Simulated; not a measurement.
Working through vertical energies of changing the electron count of C₂H₇AsOSi, SMILES CC(=O)[SiH2][AsH2]

Program: the program's Python interface.

Typed at the interpreter:
```pycon
>>> import dft as az
>>> BASIS = 'def2-SVPD'
>>> FUNCTIONAL = 'r2scan'
>>> def total_energy(molecule, charge=0, unpaired=0):
...     calc = (
...         molecule.calculation()
...         .basis(gaussian=BASIS)
...         .functional(FUNCTIONAL)
...     )
...     if charge:
...         calc = calc.charge(charge)
...     if unpaired:
...         calc = calc.spin('collinear', total=unpaired)
...     report = calc.run(threads=1).report
...     if report['published_state_doubts']:
...         print('  doubts:', report['published_state_doubts'])
...     return report['free_energy_ev']
...
>>> geometry_ang = [
...     ('C', [-1.4878, 1.0216, -0.1502]),
...     ('C', [-1.1139, -0.2738, 0.5028]),
...     ('O', [-1.9173, -0.8248, 1.2377]),
...     ('Si', [0.5356, -1.0746, 0.2339]),
...     ('As', [1.9045, 0.1387, -1.2008]),
...     ('H', [-0.67, 1.4103, -0.7881]),
...     ('H', [-1.716, 1.7772, 0.6303]),
...     ('H', [-2.3876, 0.8711, -0.7826]),
...     ('H', [0.3278, -2.416, -0.331]),
...     ('H', [1.214, -1.2102, 1.5313]),
...     ('H', [3.1706, -0.6661, -0.7603]),
...     ('H', [2.14, 1.2467, -0.123]),
... ]
>>> geometry = az.Crystal.molecule()
>>> for symbol, xyz in geometry_ang:
...     geometry = geometry.atom(symbol, xyz)
...
>>> parent = total_energy(geometry, 0, 0)

>>> cation = total_energy(geometry, 1, 1)
>>> print(f'E(N)   = {parent:.5f} eV')
E(N)   = -72937.67990 eV
>>> print(f'E(N-1) = {cation:.5f} eV  (1 unpaired)')
E(N-1) = -72928.88893 eV  (1 unpaired)
>>> print(f'vertical ionisation energy {cation - parent:.3f} eV')
vertical ionisation energy 8.791 eV
>>> anion = total_energy(geometry, -1, 1)
>>> print(f'E(N+1) = {anion:.5f} eV  (1 unpaired)')
E(N+1) = -72937.80241 eV  (1 unpaired)
>>> print(f'vertical electron affinity {parent - anion:.3f} eV' + ('' if anion < parent else ' (unbound in this basis)'))
vertical electron affinity 0.123 eV
>>> print(f'fundamental gap IP - EA = {cation + anion - 2 * parent:.3f} eV')
fundamental gap IP - EA = 8.668 eV
```

At this unrelaxed geometry removing an electron costs 8.79 eV and adding one releases 0.12 eV.

What to keep in mind:
- Total energies depend on the basis set; only differences at equal settings carry meaning.
- The geometry is a force-field or estimated start, not a minimum of this method, and the basis set is short of its limit. All parts are taken at fixed geometry, without zero-point energy. At an unrelaxed start these energies can be a whole eV from those at the minimum, and a small affinity can change sign.
- Wall time of the script: 65 s on 1 thread of Intel(R) Xeon(R) 6975P-C (Granite Rapids), with other jobs on the host, peak memory 0.48 GiB.

(Lines on the test bed's own set-up are left out of the output.)
